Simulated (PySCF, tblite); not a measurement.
# C3H4BrNO: geometry, infrared bands, NMR shifts and spin-spin couplings

What infrared bands, NMR shifts and spin-spin couplings should C3H4BrNO (`NC(=O)/C=C\Br`) show?

The runs use tblite 0.8.0 and PySCF 2.14.0, with density-fitted response routines of our own; the level of theory stands in each step. All values are computed, except where a source is named. Atoms count from 0, in the outputs and in this text.

### Step 1. The molecule as given

10 atoms, charge 0, multiplicity 1; geometry from: force field or distance geometry start.

Bonds of the start (Å): N0–C1 1.43, C1–O2 1.26, C1–C3 1.45, C3–C4 1.33, C4–Br5 1.90, N0–H6 1.05, N0–H7 1.05, C3–H8 1.09, C4–H9 1.09.

### Step 2. Relaxing the molecule with GFN2-xTB

What the job is given:

```
{"job": {"kind": "relax", "xc": "GFN2-xTB", "basis": "xTB"}, "charge": 0, "multiplicity": 1}
N      1.308800     0.714200    -0.038200
C      0.679300    -0.416800    -0.642300
O      1.292200    -1.161800    -1.456100
C     -0.689300    -0.763100    -0.299900
C     -1.415300    -0.068800     0.573700
Br    -0.679200     1.473500     1.411100
H      1.319500     1.663000    -0.486900
H      1.762700     0.604000     0.898800
H     -1.134000    -1.650800    -0.759300
H     -2.435700    -0.388800     0.776600
```

The run is started by

```sh
$ OMP_NUM_THREADS=1 python probes_run.py task.json out
```

One launch serves the whole session: the jobs run in the order shown.

The program printed:

```text
step      E/eV     max force
  0    -529.18209    3.852
  1    -529.37594    3.682
  2    -529.53606    1.454
  3    -529.63524    1.012
  4    -529.69782    1.056
  5    -529.73260    0.523
  6    -529.75239    0.370
  7    -529.76412    0.395
  8    -529.77590    0.430
  9    -529.78933    0.536
 10    -529.81985    0.983
 11    -529.85876    1.478
 12    -529.94820    1.462
 13    -530.09523    0.764
 14    -530.07568    2.332
 15    -530.15305    0.514
 16    -530.17684    0.476
 17    -530.25465    0.559
 18    -530.29349    0.619
 19    -530.32910    0.534
 20    -530.35770    0.435
 21    -530.39389    0.607
 22    -530.43663    0.812
 23    -530.47826    0.697
 24    -530.51168    0.583
 25    -530.51933    0.745
 26    -530.55203    0.690
 27    -530.56239    0.557
 28    -530.57582    0.217
 29    -530.58743    0.535
 30    -530.59589    0.429
 31    -530.60874    0.335
 32    -530.61758    0.224
 33    -530.61925    0.289
 34    -530.62203    0.145
 35    -530.62293    0.127
 36    -530.62562    0.091
 37    -530.62640    0.073
 38    -530.62718    0.047
 39    -530.62743    0.050
 40    -530.62768    0.050
 41    -530.62783    0.038
 42    -530.62799    0.038
 43    -530.62818    0.042
 44    -530.62844    0.049
 45    -530.62871    0.043
 46    -530.62891    0.043
 47    -530.62906    0.048
 48    -530.62923    0.065
 49    -530.62942    0.059
 50    -530.62957    0.035
 51    -530.62967    0.032
 52    -530.62976    0.047
 53    -530.62991    0.063
 54    -530.63012    0.065
 55    -530.63030    0.042
 56    -530.63043    0.037
 57    -530.63057    0.043
 58    -530.63085    0.048
 59    -530.63135    0.060
 60    -530.63214    0.079
 61    -530.63317    0.096
 62    -530.63435    0.100
 63    -530.63561    0.095
 64    -530.63720    0.080
 65    -530.63751    0.221
 66    -530.63766    0.305
 67    -530.63806    0.283
 68    -530.63871    0.082
 69    -530.63895    0.037
 70    -530.63901    0.043
 71    -530.63913    0.044
 72    -530.63919    0.033
 73    -530.63921    0.014
 74    -530.63921    0.005
```

Relaxation path: (not every step is listed)

| step | energy from step 0 (eV) | largest force (eV/Å) |
| --- | --- | --- |
| 0 | 0.0000 | 3.8522 |
| 1 | -0.1938 | 3.6820 |
| 2 | -0.3540 | 1.4541 |
| 3 | -0.4531 | 1.0118 |
| 4 | -0.5157 | 1.0564 |
| 5 | -0.5505 | 0.5232 |
| 6 | -0.5703 | 0.3700 |
| 7 | -0.5820 | 0.3949 |
| 8 | -0.5938 | 0.4299 |
| 14 | -0.8936 | 2.3320 |
| 20 | -1.1756 | 0.4353 |
| 26 | -1.3699 | 0.6901 |
| 32 | -1.4355 | 0.2240 |
| 38 | -1.4451 | 0.0472 |
| 44 | -1.4463 | 0.0491 |
| 50 | -1.4475 | 0.0354 |
| 56 | -1.4483 | 0.0374 |
| 62 | -1.4523 | 0.0998 |
| 68 | -1.4566 | 0.0817 |
| 69 | -1.4569 | 0.0375 |
| 70 | -1.4569 | 0.0433 |
| 71 | -1.4570 | 0.0437 |
| 72 | -1.4571 | 0.0334 |
| 73 | -1.4571 | 0.0142 |
| 74 | -1.4571 | 0.0054 |

Close pairs (by a distance rule), those that changed most:

| bond | before (Å) | after (Å) | change (Å) |
| --- | --- | --- | --- |
| N0–C1 | 1.428 | 1.350 | -0.079 |
| C1–O2 | 1.262 | 1.211 | -0.051 |
| N0–H6 | 1.050 | 1.007 | -0.043 |
| N0–H7 | 1.047 | 1.004 | -0.043 |
| C1–C3 | 1.453 | 1.494 | +0.042 |
| C3–H8 | 1.094 | 1.082 | -0.012 |
| C4–Br5 | 1.903 | 1.892 | -0.011 |
| C4–H9 | 1.088 | 1.079 | -0.009 |

The end geometry stands in the next job.

### Step 3. Infrared spectrum with GFN2-xTB

What the job is given:

```
{"job": {"kind": "ir", "xc": "GFN2-xTB", "basis": "xTB"}, "charge": 0, "multiplicity": 1}
N      1.458892     0.519485    -0.031603
C      0.636622    -0.221161    -0.804203
O      0.874494    -0.479329    -1.963403
C     -0.597596    -0.745304    -0.144912
C     -1.442180    -0.104969     0.647941
Br    -1.244798     1.674133     1.262025
H      2.283337     0.911120    -0.456222
H      1.258749     0.745264     0.926097
H     -0.862801    -1.743284    -0.468026
H     -2.355838    -0.551299     1.009779
```

The program printed:

```text
mode    cm-1     km/mol
  1      45.6     14.89
  2     135.7      1.97
  3     232.7     11.38
  4     318.1     39.62
  5     362.4    193.57
  6     490.9      5.24
  7     531.5     17.30
  8     561.0     29.51
  9     605.7      8.04
 10     682.4      6.11
 11     777.5     40.54
 12     880.9      3.54
 13     889.4      2.40
 14    1028.8     25.24
 15    1172.6     11.86
 16    1255.5     38.40
 17    1307.8    115.48
 18    1448.3    105.57
 19    1646.0     72.24
 20    1744.7    503.57
 21    3062.8      2.64
 22    3074.8      5.48
 23    3472.0     15.48
 24    3541.9      8.85
```

The strongest bands and the atoms that carry them (share of the mass-weighted mode):

| cm⁻¹ | km/mol | atoms |
| --- | --- | --- |
| 318 | 39.6 | H7 24 %, C3 21 %, C4 14 %, C1 13 % |
| 362 | 193.6 | H7 51 %, H6 22 %, N0 10 % |
| 778 | 40.5 | H9 34 %, C1 23 %, C3 15 %, H8 15 % |
| 1256 | 38.4 | H9 33 %, H8 32 %, C1 11 % |
| 1308 | 115.5 | C1 44 %, H6 16 %, H9 15 % |
| 1448 | 105.6 | H7 38 %, H6 30 %, N0 21 % |
| 1646 | 72.2 | C3 55 %, C4 42 % |
| 1745 | 503.6 | C1 63 %, O2 33 % |

### Step 4. Nuclear shieldings: PBE0/pcSseg-1

Same as in step 3 but for these lines:

```diff
@@ -1,2 +1,2 @@
-{"job": {"kind": "ir", "xc": "GFN2-xTB", "basis": "xTB"}, "charge": 0, "multiplicity": 1}
+{"job": {"kind": "nmr", "xc": "PBE0", "basis": "pcSseg-1"}, "charge": 0, "multiplicity": 1}
 N      1.458892     0.519485    -0.031603
```

Method: GIAO PBE0/pcSseg-1 NMR shielding, non-relativistic, gas phase.

The program printed:

```text
coarse grid: 43064 points
cycle   1  E = -2819.8198363159  dE = -1.881e-01  |g| = 1.077e+00  |ddm| = 3.062e+00
cycle   2  E = -2819.1002563399  dE =  7.196e-01  |g| = 2.028e+00  |ddm| = 2.623e+00
cycle   3  E = -2819.9328534224  dE = -8.326e-01  |g| = 4.394e-01  |ddm| = 2.321e+00
cycle   4  E = -2819.9672009001  dE = -3.435e-02  |g| = 1.334e-01  |ddm| = 3.897e-01
cycle   5  E = -2819.9702688746  dE = -3.068e-03  |g| = 4.078e-02  |ddm| = 1.231e-01
cycle   6  E = -2819.9706182866  dE = -3.494e-04  |g| = 9.527e-03  |ddm| = 3.418e-02
cycle   7  E = -2819.9706322413  dE = -1.395e-05  |g| = 4.055e-03  |ddm| = 1.004e-02
cycle   8  E = -2819.9706366635  dE = -4.422e-06  |g| = 9.728e-04  |ddm| = 4.988e-03
final grid: 90392 points
cycle   9  E = -2819.9706326976  dE =  4.523e-07  |g| = 1.822e-03  |ddm| = 2.548e-03
cycle  10  E = -2819.9706307228  dE =  1.975e-06  |g| = 3.585e-03  |ddm| = 3.823e-03
cycle  11  E = -2819.9706334019  dE = -2.679e-06  |g| = 1.984e-04  |ddm| = 2.559e-03
cycle  12  E = -2819.9706334103  dE = -8.346e-09  |g| = 5.201e-05  |ddm| = 1.789e-04
cycle  13  E = -2819.9706334108  dE = -5.693e-10  |g| = 7.536e-06  |ddm| = 4.854e-05
converged SCF energy = -2819.9706334108

GIAO shielding tensors (ppm)
atom      isotropic    diamagn.    paramagn.     s11        s22        s33       span
  0 N      143.853     323.090    -179.237     50.070    160.234    221.255    171.185
  1 C       21.973     242.867    -220.894    -73.893     44.990     94.821    168.714
  2 O     -100.231     398.923    -499.154   -391.433   -215.733    306.474    697.907
  3 C       45.975     254.962    -208.986    -63.445     66.588    134.784    198.229
  4 C       52.981     250.888    -197.907    -41.873     65.299    135.519    177.392
  5 Br    2098.244    3123.345   -1025.101   1530.058   2050.707   2713.968   1183.910
  6 H       26.675      30.354      -3.679     22.357     23.511     34.157     11.800
  7 H       26.079      32.434      -6.355     20.169     28.167     29.902      9.734
  8 H       25.113      29.615      -4.502     23.008     23.934     28.397      5.389
  9 H       24.980      28.543      -3.563     19.831     24.413     30.696     10.865
```

It took 16 s on 1 thread of Arm Neoverse V1, shared host; peak memory 0.79 GiB.

The references, computed at this level on geometries of the same kind, shield at (ppm): ¹H TMS 31.72, ¹³C TMS 186.9, ¹⁵N NH3 267.7, ¹⁷O H2O 336.1, ⁷⁹Br HBr 2622. Their shielding less the atom's gives the shift. The references are single molecules in the gas phase, so shifts against H2O, NH3, PH3, H3PO4 or CFCl3 are not on the usual liquid scales and can be off by tens of ppm.

| atoms | environment | σ (ppm) | δ (ppm) | δ scaled to CDCl3 |
| --- | --- | --- | --- | --- |
| C1 | amide carbonyl carbon | 22.0 | 165.0 | 159.1 |
| C3 | α carbon of a C=C–C=O unit | 46.0 | 140.9 | 135.7 |
| C4 | β carbon of a C=C–C=O unit | 53.0 | 133.9 | 114.0 |
| H9 | hydrogen on a β carbon of a C=C–C=O unit | 24.98 | 6.74 | 6.46 |
| H8 | hydrogen on an α carbon of a C=C–C=O unit | 25.11 | 6.60 | 6.33 |
| H7 | hydrogen on an amide-type nitrogen | 26.08 | 5.64 | – |
| H6 | hydrogen on an amide-type nitrogen | 26.68 | 5.04 | – |
| N0 | amide-type nitrogen | 143.9 | 123.9 | – |
| O2 | amide-type carbonyl oxygen | -100.2 | 436.3 | – |
| Br5 | bromine bonded to C | 2098 | 524 | – |

The scaled column applies a straight-line fit of computed shieldings to shifts measured in CDCl3, with any fitted terms for Cl, Br or S neighbours (root-mean-square error 0.16 ppm for H, 1.9 ppm for C).

The run also stored atomic charges by several schemes (e):

| atoms | Mulliken | IAO | Hirshfeld | ESP fit |
| --- | --- | --- | --- | --- |
| N0 | -0.39 | -0.50 | -0.17 | -0.90 |
| C1 | 0.43 | 0.44 | 0.17 | 0.77 |
| O2 | -0.42 | -0.49 | -0.29 | -0.56 |
| C3 | -0.14 | -0.20 | -0.06 | -0.17 |
| C4 | -0.09 | -0.21 | -0.04 | -0.31 |
| Br5 | -0.11 | 0.02 | 0.01 | -0.01 |

Mayer bond orders: N0–C1 1.22, C1–O2 1.92, C1–C3 0.96, C3–C4 1.84, C4–Br5 1.05.

### Step 5. Spin-spin couplings: B3LYP/pcSseg-1+pcJ-1

Same as in step 4 but for these lines:

```diff
@@ -1,2 +1,2 @@
-{"job": {"kind": "nmr", "xc": "PBE0", "basis": "pcSseg-1"}, "charge": 0, "multiplicity": 1}
+{"job": {"kind": "j", "xc": "B3LYP", "basis": "pcJ-1"}, "charge": 0, "multiplicity": 1}
 N      1.458892     0.519485    -0.031603
```

Method: B3LYP/pcJ-1 Br:pcSseg-1 indirect spin-spin coupling, non-relativistic, gas phase.

The program printed:

```text
coarse grid: 43064 points
cycle   1  E = -2820.4518518424  dE = -2.286e-01  |g| = 1.150e+00  |ddm| = 2.927e+00
cycle   2  E = -2819.4184337441  dE =  1.033e+00  |g| = 2.349e+00  |ddm| = 2.858e+00
cycle   3  E = -2820.5587950414  dE = -1.140e+00  |g| = 5.488e-01  |ddm| = 2.617e+00
cycle   4  E = -2820.6125759718  dE = -5.378e-02  |g| = 1.788e-01  |ddm| = 4.773e-01
cycle   5  E = -2820.6180735229  dE = -5.498e-03  |g| = 6.017e-02  |ddm| = 1.656e-01
cycle   6  E = -2820.6187892987  dE = -7.158e-04  |g| = 1.480e-02  |ddm| = 4.799e-02
cycle   7  E = -2820.6188266261  dE = -3.733e-05  |g| = 6.108e-03  |ddm| = 1.540e-02
cycle   8  E = -2820.6188363113  dE = -9.685e-06  |g| = 1.417e-03  |ddm| = 7.369e-03
final grid: 90392 points
cycle   9  E = -2820.6188101642  dE =  1.270e-06  |g| = 2.714e-03  |ddm| = 4.071e-03
cycle  10  E = -2820.6188044459  dE =  5.718e-06  |g| = 5.585e-03  |ddm| = 6.654e-03
cycle  11  E = -2820.6188119748  dE = -7.529e-06  |g| = 4.000e-04  |ddm| = 4.389e-03
cycle  12  E = -2820.6188120084  dE = -3.361e-08  |g| = 9.968e-05  |ddm| = 3.563e-04
cycle  13  E = -2820.6188120103  dE = -1.888e-09  |g| = 1.578e-05  |ddm| = 8.001e-05
cycle  14  E = -2820.6188120103  dE = -4.638e-11  |g| = 4.531e-06  |ddm| = 1.297e-05
converged SCF energy = -2820.6188120103

Indirect spin-spin couplings (Hz)
  i      j    bonds     total        FC       PSO       DSO        SD
  0 N    1 C    1    -19.666   -23.044     3.511    -0.130    -0.003
  0 N    2 O    2      0.722     2.430    -2.843    -0.019     1.154
  0 N    3 C    2    -10.817   -10.841     0.004    -0.012     0.031
  0 N    4 C    3      0.819     0.760     0.113    -0.012    -0.042
  0 N    6 H    1    -95.015   -92.075    -2.263    -0.367    -0.310
  0 N    7 H    1    -97.207   -94.330    -2.106    -0.424    -0.346
  0 N    8 H    3     -1.190    -1.189    -0.178     0.163     0.013
  1 C    2 O    1     26.935    13.667    13.377    -0.110         -
  1 C    3 C    1     67.885    69.268    -1.739     0.356         -
  1 C    4 C    2     -1.412    -1.565     0.088     0.065         -
  1 C    6 H    2     -0.196     0.981    -0.769    -0.408         -
  1 C    7 H    2      5.841     6.857    -0.651    -0.365         -
  1 C    8 H    2     -0.127     0.019    -0.238     0.092         -
  1 C    9 H    3     11.069    11.018     0.345    -0.294         -
  2 O    3 C    2     -4.561    -4.664     0.087     0.016         -
  2 O    4 C    3     -2.281    -1.399    -0.917     0.034         -
  2 O    6 H    3      1.362    -0.370     1.661     0.071         -
  2 O    7 H    3     -0.961    -2.387     1.000     0.426         -
  2 O    8 H    3     -0.835    -0.863    -0.000     0.028         -
  3 C    4 C    1     82.801    91.618    -9.114     0.296         -
  3 C    6 H    3      7.367     7.385     0.536    -0.554         -
  3 C    7 H    3     -0.212    -0.267    -0.172     0.228         -
  3 C    8 H    1    173.118   172.111    -0.011     1.018         -
  3 C    9 H    2      5.650     6.785    -0.852    -0.283         -
  4 C    7 H    4      0.173     0.196    -0.380     0.357         -
  4 C    8 H    2     10.546    11.909    -1.197    -0.166         -
  4 C    9 H    1    208.859   208.167    -0.564     1.256         -
  6 H    7 H    2      5.836     4.767     6.301    -5.232         -
  6 H    8 H    4      1.234     1.272     2.118    -2.155         -
  6 H    9 H    5     -0.379    -0.143     1.698    -1.934         -
  7 H    8 H    4      0.276     0.190     1.490    -1.405         -
  7 H    9 H    5     -0.221    -0.004     0.850    -1.067         -
  8 H    9 H    3      9.929     9.815     0.102     0.012         -
```

Run time: 37 s. Hardware: 1 thread of Arm Neoverse V1, shared host; peak memory 1 GiB.

Couplings of 1 Hz or more, nine at most for each number of bonds (isotopes 13C, 1H, 15N, 17O):

| pair | bonds | J (Hz) | Fermi contact (Hz) | dihedral (°) |
| --- | --- | --- | --- | --- |
| C4–H9 | 1 | 208.9 | 208.2 | – |
| C3–H8 | 1 | 173.1 | 172.1 | – |
| N0–H7 | 1 | -97.2 | -94.3 | – |
| N0–H6 | 1 | -95.0 | -92.1 | – |
| C3–C4 | 1 | 82.8 | 91.6 | – |
| C1–C3 | 1 | 67.9 | 69.3 | – |
| C1–O2 | 1 | 26.9 | 13.7 | – |
| N0–C1 | 1 | -19.7 | -23.0 | – |
| N0–C3 | 2 | -10.8 | -10.8 | – |
| C4–H8 | 2 | 10.5 | 11.9 | – |
| C1–H7 | 2 | 5.8 | 6.9 | – |
| H6–H7 | 2 | 5.8 | 4.8 | – |
| C3–H9 | 2 | 5.7 | 6.8 | – |
| O2–C3 | 2 | -4.6 | -4.7 | – |
| C1–C4 | 2 | -1.4 | -1.6 | – |
| C1–H9 | 3 | 11.1 | 11.0 | 175 |
| H8–H9 | 3 | 9.9 | 9.8 | 2 |
| C3–H6 | 3 | 7.4 | 7.4 | -178 |
| O2–C4 | 3 | -2.3 | -1.4 | -136 |
| O2–H6 | 3 | 1.4 | -0.4 | 3 |
| N0–H8 | 3 | -1.2 | -1.2 | -142 |
| H6–H8 | 4 | 1.2 | 1.3 | – |

The spin-dipole term was solved for some atoms only; pairs without it lack that part.

The response was solved for the nuclei of C, H, N alone, so couplings that need other nuclei can be missing.

Quadrupole couplings from the field gradients of the same density:

| atom | isotope | eQq/h (MHz) | η |
| --- | --- | --- | --- |
| Br5 | 79Br | 571.1 | 0.15 |
| O2 | 17O | 9.594 | 0.02 |
| N0 | 14N | -4.599 | 0.06 |

Joined with the shifts from before (PBE0/pcSseg-1, scaled to CDCl3 for protons on carbon, raw for the others), the couplings predict the line list below for 500 MHz. H–H couplings in it are scaled by factors fitted to measured ones, so they differ from the table. Couplings to quadrupolar nuclei are left out.

¹H NMR δ 6.46 (d, J = 9.1 Hz, 1H), 6.33 (dd, J = 9.1, 1.2 Hz, 1H), 5.64 (br, 1H), 5.04 (br, 1H).

### Step 6. Results

| quantity | value |
| --- | --- |
| strongest single infrared mode (GFN2-xTB) | 1745 cm⁻¹, 504 km/mol |
| zero-point energy (GFN2-xTB) | 41.8 kcal/mol |
| ¹³C shifts against TMS (PBE0/pcSseg-1) | 165.0, 140.9, 133.9 ppm |
| ¹H shifts against TMS (PBE0/pcSseg-1) | 6.74, 6.60, 5.64, 5.04 ppm |
| ¹⁵N shifts against NH3 (PBE0/pcSseg-1) | 123.9 ppm |
| ¹⁷O shifts against H2O (PBE0/pcSseg-1) | 436.3 ppm |
| ⁷⁹Br shifts against HBr (PBE0/pcSseg-1) | 524 ppm |
| largest coupling of the table (B3LYP/pcSseg-1+pcJ-1) | ¹J(C,H) C4–H9, 208.9 Hz |

In words: Over 74 steps the energy fell by 1.457 eV; of the close pairs, N0–C1 changed most, 1.428 to 1.350 Å. All 24 modes are real, so the xTB geometry is a minimum. The strongest single mode, at 1745 cm⁻¹, moves mainly C1 and O2. GFN2-xTB is a fitted tight-binding method: band positions and strengths are rough. Its intensities can rank the bands wrongly. C4 stands next to heavy halogen, whose spin-orbit shielding this run leaves out, so the computed shift lies too far downfield, most of all for carbon beside Br or I. The most deshielded hydrogen is H9 (hydrogen on a β carbon of a C=C–C=O unit), at 6.74 ppm: attached to an sp2 carbon and in the plane of the double bond. At PBE0/pcSseg-1: The largest span, 1184 ppm, is at Br5, where the paramagnetic term is -1025 ppm. In the run at B3LYP/pcSseg-1+pcJ-1, the largest coupling of the table is C4–H9, 208.9 Hz, of which the Fermi-contact term gives 208.2 Hz. Couplings across rotatable bonds belong to this one conformer; where others are populated, the observed values are averages. Spin-orbit coupling is left out, which matters for shieldings and couplings at and beside the heavy atoms.
